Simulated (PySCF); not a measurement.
# CH7B2O2P: core binding energies at several levels of theory, part 3 of 4

PySCF 2.14.0. Atoms count from 0.

### Step 7. Core holes by ΔSCF: HF, X2C

Job settings and geometry (Å):

```
{"job": {"kind": "xps", "xc": "HF"}, "charge": 0, "multiplicity": 1}
B     -1.832197    -1.894923    -0.746802
O     -0.693711    -1.267527    -0.374036
B     -0.423583     0.086608    -0.273533
P     -1.802424     1.445567    -0.360597
O      0.855442     0.492848    -0.199352
C      1.963305    -0.379324    -0.213794
H     -1.852914    -3.102635    -0.689727
H     -2.788621    -1.254656    -1.129809
H     -2.652190     0.889271     0.639167
H     -1.143806     2.359021     0.510983
H      2.465682    -0.340146     0.764894
H      1.666817    -1.417241    -0.423283
H      2.672690    -0.037645    -0.981526
```

Level: delta-SCF UKS HF, pcX-2 on the ionised atom, pcseg-1 elsewhere, spin-free X2C.

Standard output:

```text
ground state, core basis on atom 0 (B), 154 functions
  cycle   1  E = -582.57763129  |g| = 6.51e-01
  cycle   2  E = -582.67093530  |g| = 3.39e-01
  cycle   3  E = -582.69285614  |g| = 7.36e-02
  cycle   4  E = -582.69468115  |g| = 1.45e-02
  cycle   5  E = -582.69478055  |g| = 3.70e-03
  cycle   6  E = -582.69479034  |g| = 1.12e-03
  cycle   7  E = -582.69479127  |g| = 3.46e-04
  E(ground) = -582.69479127 Eh
hole in B 1s of atom 0
  cycle   1  E = -575.05012820  |g| = 1.14e+00
  cycle   2  E = -575.33217339  |g| = 4.58e-01
  cycle   3  E = -575.42072295  |g| = 1.49e-01
  cycle   4  E = -575.43036828  |g| = 4.41e-02
  cycle   5  E = -575.43185064  |g| = 1.66e-02
  cycle   6  E = -575.43257442  |g| = 9.55e-03
  cycle   7  E = -575.43285166  |g| = 6.10e-03
  cycle   8  E = -575.43295911  |g| = 4.27e-03
  cycle   9  E = -575.43303796  |g| = 3.12e-03
  cycle  10  E = -575.43309902  |g| = 2.25e-03
  cycle  11  E = -575.43313927  |g| = 1.22e-03
  cycle  12  E = -575.43315044  |g| = 5.67e-04
  cycle  13  E = -575.43315222  |g| = 2.68e-04
  E(ion) = -575.43315222 Eh   <S^2> = 0.8132   hole on atom = 1.000   binding energy = 197.599 eV
ground state, core basis on atom 1 (O), 154 functions
  cycle   1  E = -582.73103795  |g| = 3.61e-02
  cycle   2  E = -582.73115606  |g| = 7.35e-03
  cycle   3  E = -582.73116435  |g| = 4.51e-03
  cycle   4  E = -582.73116765  |g| = 4.74e-04
  E(ground) = -582.73116765 Eh
hole in O 1s of atom 1
  cycle   1  E = -562.13505902  |g| = 2.21e+00
  cycle   2  E = -562.67291467  |g| = 1.14e+00
  cycle   3  E = -562.94804068  |g| = 1.04e-01
  cycle   4  E = -562.95110101  |g| = 2.80e-02
  cycle   5  E = -562.95146935  |g| = 1.42e-02
  cycle   6  E = -562.95163422  |g| = 4.52e-03
  cycle   7  E = -562.95165602  |g| = 1.04e-03
  cycle   8  E = -562.95165723  |g| = 2.99e-04
  E(ion) = -562.95165723 Eh   <S^2> = 0.7666   hole on atom = 1.000   binding energy = 538.228 eV
ground state, core basis on atom 2 (B), 154 functions
  cycle   1  E = -582.69920371  |g| = 4.96e-02
  cycle   2  E = -582.69949821  |g| = 2.83e-02
  cycle   3  E = -582.69963345  |g| = 3.79e-03
  cycle   4  E = -582.69963674  |g| = 6.86e-04
  cycle   5  E = -582.69963687  |g| = 2.53e-04
  E(ground) = -582.69963687 Eh
hole in B 1s of atom 2
  cycle   1  E = -575.02687347  |g| = 1.16e+00
  cycle   2  E = -575.27119538  |g| = 5.94e-01
  cycle   3  E = -575.41689812  |g| = 1.49e-01
  cycle   4  E = -575.42703068  |g| = 3.53e-02
  cycle   5  E = -575.42794072  |g| = 1.62e-02
  cycle   6  E = -575.42840053  |g| = 8.83e-03
  cycle   7  E = -575.42860025  |g| = 5.42e-03
  cycle   8  E = -575.42867903  |g| = 3.65e-03
  cycle   9  E = -575.42873383  |g| = 2.08e-03
  cycle  10  E = -575.42875671  |g| = 1.12e-03
  cycle  11  E = -575.42876261  |g| = 5.88e-04
  cycle  12  E = -575.42876413  |g| = 2.80e-04
  E(ion) = -575.42876413 Eh   <S^2> = 0.7922   hole on atom = 1.000   binding energy = 197.851 eV
ground state, core basis on atom 3 (P), 165 functions
  cycle   1  E = -582.79379922  |g| = 8.42e-02
  cycle   2  E = -582.79397646  |g| = 8.09e-03
  cycle   3  E = -582.79398648  |g| = 3.27e-03
  cycle   4  E = -582.79398869  |g| = 1.01e-03
  cycle   5  E = -582.79398909  |g| = 2.88e-04
  E(ground) = -582.79398909 Eh
hole in P 1s of atom 3
  cycle   1  E = -502.64789201  |g| = 4.68e+00
  cycle   2  E = -503.64450852  |g| = 1.06e+00
  cycle   3  E = -503.75445598  |g| = 9.85e-02
  cycle   4  E = -503.75680128  |g| = 2.44e-02
  cycle   5  E = -503.75703678  |g| = 7.59e-03
  cycle   6  E = -503.75707848  |g| = 3.06e-03
  cycle   7  E = -503.75709552  |g| = 1.72e-03
  cycle   8  E = -503.75710473  |g| = 8.00e-04
  cycle   9  E = -503.75710688  |g| = 3.12e-04
  E(ion) = -503.75710688 Eh   <S^2> = 0.7548   hole on atom = 1.000   binding energy = 2150.703 eV
hole in P 2p of atom 3
  cycle   1  E = -577.43124985  |g| = 1.34e+00
  cycle   2  E = -577.76062945  |g| = 4.56e-01
  cycle   3  E = -577.79666196  |g| = 3.31e-02
  cycle   4  E = -577.79718034  |g| = 1.70e-02
  cycle   5  E = -577.79733095  |g| = 6.12e-03
  cycle   6  E = -577.79738010  |g| = 2.68e-03
  cycle   7  E = -577.79739519  |g| = 1.34e-03
  cycle   8  E = -577.79740029  |g| = 6.70e-04
  cycle   9  E = -577.79740172  |g| = 2.69e-04
  E(ion) = -577.79740172 Eh   <S^2> = 0.7593   hole on atom = 1.002   binding energy = 135.964 eV
  2p3/2 = 135.691 eV   2p1/2 = 136.543 eV
ground state, core basis on atom 4 (O), 154 functions
  cycle   1  E = -582.73144418  |g| = 3.80e-02
  cycle   2  E = -582.73158620  |g| = 6.42e-03
  cycle   3  E = -582.73159463  |g| = 3.80e-03
  cycle   4  E = -582.73159724  |g| = 5.92e-04
  cycle   5  E = -582.73159747  |g| = 2.18e-04
  E(ground) = -582.73159747 Eh
hole in O 1s of atom 4
  cycle   1  E = -562.14194101  |g| = 2.21e+00
  cycle   2  E = -562.66911252  |g| = 1.16e+00
  cycle   3  E = -562.95672497  |g| = 1.07e-01
  cycle   4  E = -562.96007632  |g| = 2.45e-02
  cycle   5  E = -562.96042409  |g| = 1.39e-02
  cycle   6  E = -562.96058390  |g| = 5.25e-03
  cycle   7  E = -562.96061410  |g| = 1.63e-03
  cycle   8  E = -562.96061714  |g| = 5.22e-04
  cycle   9  E = -562.96061748  |g| = 1.60e-04
  E(ion) = -562.96061748 Eh   <S^2> = 0.7679   hole on atom = 1.000   binding energy = 537.996 eV
ground state, core basis on atom 5 (C), 154 functions
  cycle   1  E = -582.69927244  |g| = 4.45e-02
  cycle   2  E = -582.69945297  |g| = 2.67e-02
  cycle   3  E = -582.69957543  |g| = 2.82e-03
  cycle   4  E = -582.69957731  |g| = 5.79e-04
  cycle   5  E = -582.69957742  |g| = 2.73e-04
  E(ground) = -582.69957742 Eh
hole in C 1s of atom 5
  cycle   1  E = -571.40821289  |g| = 1.48e+00
  cycle   2  E = -571.76026927  |g| = 7.57e-01
  cycle   3  E = -571.94302490  |g| = 1.20e-01
  cycle   4  E = -571.94881566  |g| = 3.38e-02
  cycle   5  E = -571.94956840  |g| = 1.83e-02
  cycle   6  E = -571.95011332  |g| = 1.12e-02
  cycle   7  E = -571.95045076  |g| = 4.84e-03
  cycle   8  E = -571.95051090  |g| = 2.04e-03
  cycle   9  E = -571.95051872  |g| = 1.02e-03
  cycle  10  E = -571.95052054  |g| = 5.53e-04
  cycle  11  E = -571.95052125  |g| = 2.19e-04
  E(ion) = -571.95052125 Eh   <S^2> = 0.7947   hole on atom = 1.000   binding energy = 292.497 eV
```

Run time: 38 s. Hardware: 1 thread of Arm Neoverse V1, shared host; peak memory 0.59 GiB.

The holes in one table. −ε is the ground-state orbital energy:

```tsv
hole	stands for	environment	ΔSCF (eV; 2p as the shell's mean)	−ε (eV)	⟨S²⟩
B1s on B0	B0	boron bonded to O, 2 H	197.60	208.0	0.813
O1s on O1	O1	oxygen bonded to 2 B	538.23	560.4	0.767
B1s on B2	B2	boron bonded to 2 O, P	197.85	208.8	0.792
P1s on P3	P3	phosphorus bonded to B, 2 H	2150.70	2180.9	0.755
P2p on P3	P3	phosphorus bonded to B, 2 H	135.97	145.9	0.759
O1s on O4	O4	oxygen bonded to C, B	538.00	560.3	0.768
C1s on C5	C5	methyl carbon bonded to O	292.50	307.2	0.795
```

With the spin-orbit splitting: P3 2p3/2 135.69, 2p1/2 136.54 eV. The table gives each 2p level as the mean over the whole 2p shell (two parts 2p3/2, one part 2p1/2), which differs a little from the single hole in the log.

### Step 8. X-ray photoelectron lines: SCAN, X2C

The job, as its differences from that of step 7:

```diff
@@ -1,2 +1,2 @@
-{"job": {"kind": "xps", "xc": "HF"}, "charge": 0, "multiplicity": 1}
+{"job": {"kind": "xps", "basis": "pcX-1"}, "charge": 0, "multiplicity": 1}
 B     -1.832197    -1.894923    -0.746802
```

Level: delta-SCF UKS SCAN, pcX-1 on the ionised atom, pcseg-1 elsewhere, spin-free X2C.

Standard output:

```text
ground state, core basis on atom 0 (B), 133 functions
  cycle   1  E = -584.53103032  |g| = 7.46e-01
  cycle   2  E = -584.23398331  |g| = 1.43e+00
  cycle   3  E = -584.63397929  |g| = 1.39e-01
  cycle   4  E = -584.63875740  |g| = 4.28e-02
  cycle   5  E = -584.63926864  |g| = 1.66e-02
  cycle   6  E = -584.63932816  |g| = 7.18e-03
  cycle   7  E = -584.63933783  |g| = 2.49e-03
  cycle   8  E = -584.63933906  |g| = 6.68e-04
  cycle   9  E = -584.63934021  |g| = 1.43e-04
  E(ground) = -584.67406597 Eh
hole in B 1s of atom 0
  cycle   1  E = -576.99803974  |g| = 1.15e+00
  cycle   2  E = -575.31068995  |g| = 1.81e+00
  cycle   3  E = -577.18911442  |g| = 5.58e-01
  cycle   4  E = -577.35327758  |g| = 3.16e-01
  cycle   5  E = -577.19419038  |g| = 4.69e-01
  cycle   6  E = -577.38510548  |g| = 1.39e-01
  cycle   7  E = -577.34832944  |g| = 2.37e-01
  cycle   8  E = -577.38260618  |g| = 1.36e-01
  cycle   9  E = -577.40086057  |g| = 2.44e-02
  cycle  10  E = -577.39680855  |g| = 6.77e-02
  cycle  11  E = -577.40137552  |g| = 7.99e-03
  cycle  12  E = -577.40089917  |g| = 2.40e-02
  cycle  13  E = -577.40145242  |g| = 6.20e-03
  cycle  14  E = -577.40148968  |g| = 1.65e-03
  cycle  15  E = -577.40148994  |g| = 1.14e-03
  cycle  16  E = -577.40149186  |g| = 6.39e-04
  cycle  17  E = -577.40149163  |g| = 3.52e-04
  E(ion) = -577.43630004 Eh   <S^2> = 1.0881   hole on atom = 1.000   binding energy = 196.950 eV
ground state, core basis on atom 1 (O), 133 functions
  cycle   1  E = -584.64265621  |g| = 2.67e-02
  cycle   2  E = -584.64254739  |g| = 3.03e-02
  cycle   3  E = -584.64268719  |g| = 1.20e-02
  cycle   4  E = -584.64270910  |g| = 2.65e-03
  cycle   5  E = -584.64271087  |g| = 6.61e-04
  cycle   6  E = -584.64271024  |g| = 1.36e-04
  E(ground) = -584.67320226 Eh
hole in O 1s of atom 1
  cycle   1  E = -564.01282876  |g| = 2.22e+00
  cycle   2  E = -563.27316967  |g| = 2.27e+00
  cycle   3  E = -564.67759701  |g| = 5.64e-01
  cycle   4  E = -564.73154270  |g| = 4.68e-01
  cycle   5  E = -564.82216335  |g| = 1.19e-01
  cycle   6  E = -564.82783643  |g| = 4.60e-02
  cycle   7  E = -564.82915336  |g| = 8.21e-03
  cycle   8  E = -564.82918819  |g| = 2.94e-03
  cycle   9  E = -564.82919387  |g| = 8.25e-04
  cycle  10  E = -564.82919427  |g| = 3.07e-04
  E(ion) = -564.86038817 Eh   <S^2> = 0.7609   hole on atom = 1.000   binding energy = 539.134 eV
ground state, core basis on atom 2 (B), 133 functions
  cycle   1  E = -584.63942636  |g| = 3.62e-02
  cycle   2  E = -584.63905570  |g| = 5.44e-02
  cycle   3  E = -584.63960359  |g| = 8.66e-03
  cycle   4  E = -584.63961285  |g| = 4.47e-03
  cycle   5  E = -584.63961948  |g| = 6.91e-04
  cycle   6  E = -584.63961886  |g| = 3.68e-04
  E(ground) = -584.67370718 Eh
hole in B 1s of atom 2
  cycle   1  E = -576.97231116  |g| = 1.18e+00
  cycle   2  E = -575.35474346  |g| = 1.92e+00
  cycle   3  E = -577.22930880  |g| = 4.78e-01
  cycle   4  E = -577.30209159  |g| = 3.94e-01
  cycle   5  E = -577.37586686  |g| = 1.33e-01
  cycle   6  E = -577.38170909  |g| = 5.46e-02
  cycle   7  E = -577.38285695  |g| = 2.61e-02
  cycle   8  E = -577.38313095  |g| = 6.24e-03
  cycle   9  E = -577.38316359  |g| = 2.99e-03
  cycle  10  E = -577.38317428  |g| = 1.27e-03
  cycle  11  E = -577.38317876  |g| = 5.80e-04
  cycle  12  E = -577.38317886  |g| = 2.21e-04
  E(ion) = -577.41774268 Eh   <S^2> = 0.7884   hole on atom = 1.000   binding energy = 197.445 eV
ground state, core basis on atom 3 (P), 145 functions
  cycle   1  E = -584.75548777  |g| = 2.13e-01
  cycle   2  E = -584.75544641  |g| = 3.39e-02
  cycle   3  E = -584.75516985  |g| = 4.96e-02
  cycle   4  E = -584.75579147  |g| = 7.80e-03
  cycle   5  E = -584.75580548  |g| = 3.39e-03
  cycle   6  E = -584.75580705  |g| = 4.25e-04
  E(ground) = -584.75820733 Eh
hole in P 1s of atom 3
  cycle   1  E = -504.61118575  |g| = 4.71e+00
  cycle   2  E = -504.82584427  |g| = 2.11e+00
  cycle   3  E = -505.32891792  |g| = 8.83e-01
  cycle   4  E = -505.68175400  |g| = 4.00e-01
  cycle   5  E = -505.73872783  |g| = 1.74e-01
  cycle   6  E = -505.75114839  |g| = 2.98e-02
  cycle   7  E = -505.75149775  |g| = 1.50e-02
  cycle   8  E = -505.75158261  |g| = 8.01e-03
  cycle   9  E = -505.75160518  |g| = 2.29e-03
  cycle  10  E = -505.75160795  |g| = 6.59e-04
  cycle  11  E = -505.75160850  |g| = 1.49e-04
  E(ion) = -505.75489885 Eh   <S^2> = 0.7519   hole on atom = 1.000   binding energy = 2149.790 eV
hole in P 2p of atom 3
  cycle   1  E = -579.34561703  |g| = 1.38e+00
  cycle   2  E = -579.26729436  |g| = 1.14e+00
  cycle   3  E = -579.67251807  |g| = 3.30e-01
  cycle   4  E = -579.71685391  |g| = 1.64e-01
  cycle   5  E = -579.72571228  |g| = 4.96e-02
  cycle   6  E = -579.72693871  |g| = 1.29e-02
  cycle   7  E = -579.72698468  |g| = 9.62e-03
  cycle   8  E = -579.72701759  |g| = 3.02e-03
  cycle   9  E = -579.72702205  |g| = 7.21e-04
  cycle  10  E = -579.72702128  |g| = 4.39e-04
  E(ion) = -579.73951759 Eh   <S^2> = 0.7529   hole on atom = 1.002   binding energy = 136.566 eV
  2p3/2 = 136.345 eV   2p1/2 = 137.234 eV
ground state, core basis on atom 4 (O), 133 functions
  cycle   1  E = -584.64167295  |g| = 4.99e-02
  cycle   2  E = -584.64144854  |g| = 5.11e-02
  cycle   3  E = -584.64230855  |g| = 1.22e-02
  cycle   4  E = -584.64233405  |g| = 6.83e-03
  cycle   5  E = -584.64234321  |g| = 1.34e-03
  cycle   6  E = -584.64234355  |g| = 3.26e-04
  E(ground) = -584.67269842 Eh
hole in O 1s of atom 4
  cycle   1  E = -564.01738164  |g| = 2.22e+00
  cycle   2  E = -562.83490715  |g| = 2.45e+00
  cycle   3  E = -564.64052153  |g| = 6.02e-01
  cycle   4  E = -564.76048145  |g| = 3.47e-01
  cycle   5  E = -564.82965947  |g| = 1.02e-01
  cycle   6  E = -564.83503247  |g| = 3.02e-02
  cycle   7  E = -564.83548560  |g| = 6.45e-03
  cycle   8  E = -564.83549945  |g| = 3.70e-03
  cycle   9  E = -564.83550535  |g| = 1.57e-03
  cycle  10  E = -564.83550529  |g| = 4.15e-04
  E(ion) = -564.86677040 Eh   <S^2> = 0.7610   hole on atom = 1.000   binding energy = 538.947 eV
ground state, core basis on atom 5 (C), 133 functions
  cycle   1  E = -584.63901446  |g| = 3.75e-02
  cycle   2  E = -584.63858862  |g| = 5.64e-02
  cycle   3  E = -584.63927508  |g| = 9.82e-03
  cycle   4  E = -584.63928898  |g| = 5.23e-03
  cycle   5  E = -584.63929443  |g| = 7.40e-04
  cycle   6  E = -584.63929484  |g| = 2.84e-04
  E(ground) = -584.67225931 Eh
hole in C 1s of atom 5
  cycle   1  E = -573.33989978  |g| = 1.49e+00
  cycle   2  E = -570.91621576  |g| = 2.36e+00
  cycle   3  E = -573.43396588  |g| = 9.74e-01
  cycle   4  E = -573.80994132  |g| = 4.49e-01
  cycle   5  E = -573.88066371  |g| = 1.36e-01
  cycle   6  E = -573.88665132  |g| = 6.36e-02
  cycle   7  E = -573.88861435  |g| = 1.90e-02
  cycle   8  E = -573.88875167  |g| = 5.90e-03
  cycle   9  E = -573.88877951  |g| = 2.21e-03
  cycle  10  E = -573.88878351  |g| = 1.23e-03
  cycle  11  E = -573.88878644  |g| = 7.00e-04
  cycle  12  E = -573.88878560  |g| = 2.12e-04
  E(ion) = -573.92142911 Eh   <S^2> = 0.7732   hole on atom = 1.000   binding energy = 292.545 eV
```

Run time: 46 s. Hardware: 1 thread of Arm Neoverse V1, shared host; peak memory 0.46 GiB.

Binding energies by hole, beside the orbital energy of the ground state; the difference holds orbital relaxation and, for a density functional, its self-interaction error:

```tsv
hole	stands for	environment	ΔSCF (eV; 2p as the shell's mean)	−ε (eV)	⟨S²⟩
B1s on B0	B0	boron bonded to O, 2 H	196.95 (doubtful)	181.0	1.088
O1s on O1	O1	oxygen bonded to 2 B	539.13	517.3	0.761
B1s on B2	B2	boron bonded to 2 O, P	197.44	181.7	0.788
P1s on P3	P3	phosphorus bonded to B, 2 H	2149.79	2092.4	0.752
P2p on P3	P3	phosphorus bonded to B, 2 H	136.64	125.4	0.753
O1s on O4	O4	oxygen bonded to C, B	538.95	517.2	0.761
C1s on C5	C5	methyl carbon bonded to O	292.54	275.1	0.773
```

Doubtful: the ion did not converge, its hole moved, or its ⟨S²⟩ is well above 0.75.

With the spin-orbit splitting: P3 2p3/2 136.35, 2p1/2 137.23 eV. The table gives each 2p level as the mean over the whole 2p shell (two parts 2p3/2, one part 2p1/2), which differs a little from the single hole in the log.

(Part 3 of 4 ends here.)
